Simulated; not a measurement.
# Ge5W: the cost of one run

Method: DFT PBE, scalar-relativistic, plane waves, PAW.

2 further runs of the same task are left out: 1 that didn't finish, 1 set aside as unsound or not needed.

## Step 1: The structure to begin with

The structure is cubic, space group F-43m (No. 216). The conventional cell has a = 7.609 Å, b = 7.609 Å, c = 7.609 Å, α = 90.00°, β = 90.00°, γ = 90.00°. Around Ge (site symmetry 3m) lie 6 Ge at 2.69 Å. Ge (site symmetry -43m) has 12 Ge at 3.15 Å and 4 W at 3.29 Å as nearest neighbours. W (site symmetry -43m) is surrounded by 16 Ge at 3.15 to 3.29 Å.

Coordinates:

```
Ge W
1.0
     0.00000    3.80472    3.80472
     3.80472    0.00000    3.80472
     3.80472    3.80472    0.00000
Ge W
5 1
Direct
  0.12500 0.62500 0.62500
  0.62500 0.62500 0.62500
  0.62500 0.12500 0.62500
  0.62500 0.62500 0.12500
  0.25000 0.25000 0.25000
  0.00000 0.00000 0.00000
```

A structure generator made this guess: species swapped into a database cell of LuCu5 (F-43m, No. 216), with W on the Lu sites and Ge on the Cu sites. The dimensions are guesses.

## Step 2: A first look at the guess

Input file input.yaml:

```yaml
crystal:
  lattice:
    - [0.0, 3.80472157, 3.80472157]
    - [3.80472157, 0.0, 3.80472157]
    - [3.80472157, 3.80472157, 0.0]
  atoms:
    - { symbol: Ge, position: [0.125, 0.625, 0.625] }
    - { symbol: Ge, position: [0.625, 0.625, 0.625] }
    - { symbol: Ge, position: [0.625, 0.125, 0.625] }
    - { symbol: Ge, position: [0.625, 0.625, 0.125] }
    - { symbol: Ge, position: [0.25, 0.25, 0.25] }
    - { symbol: W, position: [0.0, 0.0, 0.0] }
basis:
  ecutwfc: 420
kpoints:
  mp_grid: { grid: [4, 4, 4] }
hamiltonian:
  xc: pbe
scf:
  occupations: { method: gaussian, width: 0.1 }
  lower_state_search: "off"
output:
  forces: true
  stress: true
  eigenvalues: true
```

Run with:

```
$ dft run input.yaml --threads 1 --pin off --max-ram 2560MiB --backend cpu --events-out ev --progress --plain --runs-dir out
```

Q: Estimate wall time and peak memory on 1 thread of Intel Xeon at 2.70GHz, shared host.

About 3.3 s, with a peak of 0.36 GiB.
